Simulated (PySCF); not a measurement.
# 2-acetylpyridine: a tour of settings, part 2 of 2

PySCF 2.14.0. Atoms count from 0.

## 4. Excited states and response: OPBE/ANO-RCC-VDZP

Job settings and geometry (Å):

```
{"job": {"kind": "uv", "xc": "OPBE", "basis": "ANO-RCC-VDZP", "nstates": 3, "ntriplets": 0, "tda": false}, "charge": 0, "multiplicity": 1}
C     -2.503901     0.816255     0.387934
C     -1.739246    -0.413166    -0.004508
O     -2.258946    -1.472718    -0.269183
C     -0.254943    -0.243617    -0.051300
C      0.556191    -1.319919    -0.406347
C      1.927784    -1.133783    -0.442029
C      2.436520     0.115454    -0.124312
C      1.542141     1.123918     0.215680
N      0.236525     0.954877     0.253179
H     -3.570413     0.609753     0.399380
H     -2.171577     1.146264     1.369054
H     -2.280506     1.615173    -0.314847
H      0.097847    -2.267239    -0.643590
H      2.586644    -1.946334    -0.712180
H      3.498225     0.307234    -0.139321
H      1.890057     2.116791     0.470980
```

Level: TDDFT OPBE/ANO-RCC-VDZP, vertical, gas phase, core orbitals frozen in the response.

What it wrote:

```text
coarse grid: 14096 points
cycle   1  E = -400.7451172461  dE =  1.378e+00  |g| = 8.309e-01  |ddm| = 5.823e+00
cycle   2  E = -398.4613857033  dE =  2.284e+00  |g| = 2.668e+00  |ddm| = 4.107e+00
cycle   3  E = -400.7386294167  dE = -2.277e+00  |g| = 7.379e-01  |ddm| = 3.966e+00
cycle   4  E = -400.8969756629  dE = -1.583e-01  |g| = 1.547e-01  |ddm| = 1.108e+00
cycle   5  E = -400.8908908994  dE =  6.085e-03  |g| = 2.103e-01  |ddm| = 4.189e-01
cycle   6  E = -400.9028501937  dE = -1.196e-02  |g| = 4.513e-02  |ddm| = 2.863e-01
cycle   7  E = -400.9033725218  dE = -5.223e-04  |g| = 1.807e-02  |ddm| = 6.217e-02
cycle   8  E = -400.9034474995  dE = -7.498e-05  |g| = 4.589e-03  |ddm| = 2.067e-02
cycle   9  E = -400.9034506535  dE = -3.154e-06  |g| = 2.708e-03  |ddm| = 7.729e-03
final grid: 138264 points
cycle  10  E = -400.8678882525  dE = -2.003e-05  |g| = 2.779e-02  |ddm| = 8.047e-02
cycle  11  E = -400.8665733594  dE =  1.315e-03  |g| = 8.277e-02  |ddm| = 1.016e-01
cycle  12  E = -400.8680492700  dE = -1.476e-03  |g| = 4.359e-03  |ddm| = 7.902e-02
cycle  13  E = -400.8680537503  dE = -4.480e-06  |g| = 1.053e-03  |ddm| = 4.882e-03
cycle  14  E = -400.8680540050  dE = -2.547e-07  |g| = 5.556e-04  |ddm| = 1.973e-03
cycle  15  E = -400.8680540933  dE = -8.826e-08  |g| = 9.205e-05  |ddm| = 7.203e-04
cycle  16  E = -400.8680540951  dE = -1.816e-09  |g| = 4.228e-05  |ddm| = 1.278e-04
cycle  17  E = -400.8680540955  dE = -3.762e-10  |g| = 1.246e-05  |ddm| = 4.480e-05
converged SCF energy = -400.8680540955

Static polarisability (au): isotropic 82.936, principal 43.000 89.758 116.050

Singlet excitations
state   eV       nm        f      main configurations
  1   2.9640    418.3   0.00002   H->L 1.00
  2   3.7396    331.5   0.00003   H-1->L 0.57, H->L+1 0.42
  3   3.8427    322.6   0.00036   H->L+1 0.57, H-1->L 0.41
```

Run time: 4.3 min. Hardware: 1 thread of Intel Xeon at 2.50GHz, shared host; peak memory 0.66 GiB.

The orbitals next to the gap, with their largest atomic shares:

```
orbital     eV                         atoms
 HOMO−3  -7.64     C5 31 %, N8 24 %, C6 14 %
 HOMO−2  -6.91     C4 20 %, C7 20 %, C3 20 %
 HOMO−1  -6.42     N8 44 %, O2 16 %, C7 10 %
   HOMO  -5.55     O2 48 %, N8 12 %, C1 12 %
   LUMO  -2.75     C1 20 %, O2 18 %, C3 14 %
 LUMO+1  -1.79     C7 22 %, C4 21 %, C5 20 %
 LUMO+2  -0.25  H14 25 %, H13 22 %, H15 14 %
```

Further results of this job:

```
           property  computed
  dipole moment (D)      3.16
polarisability (Å³)     12.29
 HOMO–LUMO gap (eV)      2.80
      −ε(HOMO) (eV)      5.55
```

## 5. Ultraviolet spectrum: PBE0/MINI

The job, as its differences from that of step 4:

```diff
@@ -1,2 +1,2 @@
-{"job": {"kind": "uv", "xc": "OPBE", "basis": "ANO-RCC-VDZP", "nstates": 3, "ntriplets": 0, "tda": false}, "charge": 0, "multiplicity": 1}
+{"job": {"kind": "uv", "xc": "PBE0", "basis": "MINI", "nstates": 12, "ntriplets": 2, "tda": false, "scf": {"guess": "random", "max_cycle": 84}}, "charge": 0, "multiplicity": 1}
 C     -2.503901     0.816255     0.387934
```

Level: TDDFT PBE0/MINI, vertical, gas phase, core orbitals frozen in the response.

What it wrote:

```text
start from random orthonormal orbitals
final grid: 138264 points
cycle   1  E = -386.3059107641  dE = -9.291e+01  |g| = 3.904e+00  |ddm| = 2.813e+01
cycle   2  E = -325.1475266974  dE =  6.116e+01  |g| = 6.492e+00  |ddm| = 2.958e+01
cycle   3  E = -375.1237936195  dE = -4.998e+01  |g| = 5.159e+00  |ddm| = 3.148e+01
cycle   4  E = -396.3729099008  dE = -2.125e+01  |g| = 1.345e+00  |ddm| = 1.539e+01
cycle   5  E = -396.8361881702  dE = -4.633e-01  |g| = 1.243e+00  |ddm| = 3.715e+00
cycle   6  E = -397.2379365161  dE = -4.017e-01  |g| = 4.228e-01  |ddm| = 2.198e+00
cycle   7  E = -397.2906353963  dE = -5.270e-02  |g| = 2.123e-01  |ddm| = 8.867e-01
cycle   8  E = -397.3029465394  dE = -1.231e-02  |g| = 6.558e-02  |ddm| = 3.408e-01
cycle   9  E = -397.3045601700  dE = -1.614e-03  |g| = 2.762e-02  |ddm| = 1.310e-01
cycle  10  E = -397.3047957075  dE = -2.355e-04  |g| = 1.135e-02  |ddm| = 5.350e-02
cycle  11  E = -397.3048465182  dE = -5.081e-05  |g| = 4.119e-03  |ddm| = 2.442e-02
cycle  12  E = -397.3048521350  dE = -5.617e-06  |g| = 7.520e-04  |ddm| = 8.024e-03
cycle  13  E = -397.3048523528  dE = -2.178e-07  |g| = 3.230e-04  |ddm| = 1.868e-03
cycle  14  E = -397.3048523864  dE = -3.361e-08  |g| = 3.481e-05  |ddm| = 5.264e-04
cycle  15  E = -397.3048523866  dE = -2.121e-10  |g| = 2.282e-05  |ddm| = 8.510e-05
converged SCF energy = -397.3048523866

Static polarisability (au): isotropic 54.672, principal 18.462 63.750 81.803

Singlet excitations
state   eV       nm        f      main configurations
  1   3.1227    397.0   0.00016   H->L 0.91
  2   4.0651    305.0   0.00091   H-1->L 0.90
  3   4.4123    281.0   0.00209   H->L+1 0.82, H-1->L+1 0.16
  4   5.3012    233.9   0.00084   H-1->L+1 0.83, H->L+1 0.16
  5   5.7113    217.1   0.03898   H-3->L 0.35, H-2->L 0.32, H-2->L+1 0.27
  6   6.0118    206.2   0.00074   H->L+2 0.87
  7   6.3430    195.5   0.21823   H-2->L 0.61, H-3->L 0.21, H-2->L+1 0.15
  8   6.9951    177.2   0.00069   H-1->L+2 0.92
  9   7.3664    168.3   0.19959   H-2->L+1 0.46, H-3->L 0.38
 10   7.3762    168.1   0.00027   H-5->L 0.93
 11   7.6507    162.1   0.04995   H-4->L 0.76, H-2->L+2 0.16
 12   7.8857    157.2   0.32246   H-3->L+1 0.69, H-2->L+2 0.12

Triplet excitations (Tamm-Dancoff, eV): 2.4644 3.2952
```

It took 26 s on 1 thread of Intel Xeon at 2.50GHz, shared host; peak memory 0.66 GiB.

It converged, yet the result is unsound: the basis MINI is minimal. Its HOMO lies at -8.57 eV, against -5.55 eV in step 4 (OPBE/ANO-RCC-VDZP), a different level, so the two don't compare directly.

## 6. Ultraviolet spectrum: HCTH407/def2-SVPD

The job, as its differences from that of step 5:

```diff
@@ -1,2 +1,2 @@
-{"job": {"kind": "uv", "xc": "PBE0", "basis": "MINI", "nstates": 12, "ntriplets": 2, "tda": false, "scf": {"guess": "random", "max_cycle": 84}}, "charge": 0, "multiplicity": 1}
+{"job": {"kind": "uv", "xc": "HCTH407", "basis": "def2-SVPD", "nstates": 3, "ntriplets": 0, "tda": false, "scf": {"damp": 2.0, "max_cycle": 95}}, "charge": 0, "multiplicity": 1}
 C     -2.503901     0.816255     0.387934
```

With the program's defaults for keys left out, this is: TDDFT HCTH407/def2-SVPD, vertical, gas phase, core orbitals frozen in the response.

What it wrote, shortened:

```text
damping 2.00 in the first 6 cycles
final grid: 138264 points
cycle   1  E = -400.4327709248  dE =  1.274e+00  |g| = 8.902e-01  |ddm| = 1.167e+01
cycle   2  E = -398.8696979613  dE =  1.563e+00  |g| = 2.837e+00  |ddm| = 3.937e+00
cycle   3  E = -390.3639627281  dE =  8.506e+00  |g| = 6.385e+00  |ddm| = 2.070e+01
cycle   4  E = -305.3268060189  dE =  8.504e+01  |g| = 1.422e+01  |ddm| = 2.175e+02
cycle   5  E = -198.2611232525  dE =  1.071e+02  |g| = 1.329e+01  |ddm| = 1.055e+03
cycle   6  E = -126.4908966465  dE =  7.177e+01  |g| = 2.056e+01  |ddm| = 1.336e+03
cycle   7  E = 37.5656527303  dE =  1.641e+02  |g| = 2.257e+01  |ddm| = 7.697e+02
cycle   8  E = -285.1201941875  dE = -3.227e+02  |g| = 1.626e+01  |ddm| = 4.882e+02
cycle   9  E = -346.5521483896  dE = -6.143e+01  |g| = 8.778e+00  |ddm| = 3.263e+02
cycle  10  E = -306.9980823895  dE =  3.955e+01  |g| = 1.325e+01  |ddm| = 1.662e+02
[... 7 cycles left out ...]
cycle  18  E = -400.6073885107  dE = -1.284e-03  |g| = 6.567e-02  |ddm| = 3.943e-01
cycle  19  E = -400.6081892132  dE = -8.007e-04  |g| = 2.545e-02  |ddm| = 2.094e-01
cycle  20  E = -400.6083272123  dE = -1.380e-04  |g| = 1.070e-02  |ddm| = 7.700e-02
cycle  21  E = -400.6083567667  dE = -2.955e-05  |g| = 3.683e-03  |ddm| = 3.358e-02
cycle  22  E = -400.6083603591  dE = -3.592e-06  |g| = 1.369e-03  |ddm| = 1.058e-02
cycle  23  E = -400.6083607996  dE = -4.405e-07  |g| = 2.915e-04  |ddm| = 4.860e-03
cycle  24  E = -400.6083607999  dE = -2.913e-10  |g| = 2.944e-04  |ddm| = 1.386e-03
cycle  25  E = -400.6083608193  dE = -1.946e-08  |g| = 1.404e-04  |ddm| = 8.946e-04
cycle  26  E = -400.6083608238  dE = -4.488e-09  |g| = 4.681e-05  |ddm| = 3.442e-04
cycle  27  E = -400.6083608243  dE = -4.875e-10  |g| = 1.248e-05  |ddm| = 1.263e-04
converged SCF energy = -400.6083608243

Static polarisability (au): isotropic 91.385, principal 53.366 97.232 123.559

Singlet excitations
state   eV       nm        f      main configurations
  1   2.9687    417.6   0.00002   H->L 1.00
  2   3.7253    332.8   0.00001   H->L+1 0.53, H-1->L 0.47
  3   3.8283    323.9   0.00045   H-1->L 0.52, H->L+1 0.47
```

Run time: 4 min. Hardware: 1 thread of Intel Xeon at 2.50GHz, shared host; peak memory 0.88 GiB.

Despite a damping factor outside the range 0 to 1, the SCF converged in 27 cycles.

This run: HOMO -5.84 eV, LUMO -3.03 eV; lowest singlet 2.97 eV.

## 7. Run by run: electronic excitations

Excitations and ground-state properties, with basis size and wall time:

```
              run  lowest singlet (eV)  brightest (eV)      f  gap (eV)  α (Å³)  μ (D)  functions     time
OPBE/ANO-RCC-VDZP                 2.96            3.84  0.000      2.80   12.29   3.16        161  4.3 min
HCTH407/def2-SVPD                 2.97            3.83  0.000      2.81   13.54   3.29        239    4 min
```

## 8. Results

The summary covers parts 1 to 2.

```
                                  quantity                                                                                   value
largest coupling of the table (WP04/6-31G)                                                                1J(C,H) C7–H15, 195.4 Hz
 shieldings of C, H (OLYP/3-21G, methanol)  C1 31.0, C3 77.1, C7 78.4, C5 88.8, C6 95.1, C4 100.9, C0 177.7, H15 24.1 ppm and more
        lowest singlet (OPBE/ANO-RCC-VDZP)                                                             2.96 eV (418 nm), f = 0.000
  brightest single state of those computed                                                             state 3, 3.84 eV, f = 0.000
               range of the lowest singlet                                                                         2.96 to 2.97 eV
             property runs in this session                                         5, of which 0 failed and 1 gave unsound results
```

What this shows: Single values in the summary come from the first run of each kind that ended normally (WP04/6-31G; OLYP/3-21G; OPBE/ANO-RCC-VDZP), which need not be the best level. In the run at WP04/6-31G, the largest coupling of the table is C7–H15, 195.4 Hz, of which the Fermi-contact term gives 194.3 Hz. Couplings across rotatable bonds belong to this one conformer; where others are populated, the observed values are averages. At OLYP/3-21G: The largest span, 1077 ppm, is at O2, where the paramagnetic term is -604 ppm. NICS(1)zz of -25 ppm above the planar ring from C3 marks a diatropic (aromatic) ring current. The lowest singlet, at 2.96 eV, is HOMO→LUMO 1.00 and is dark. Couplings from bases without tight functions are rough.
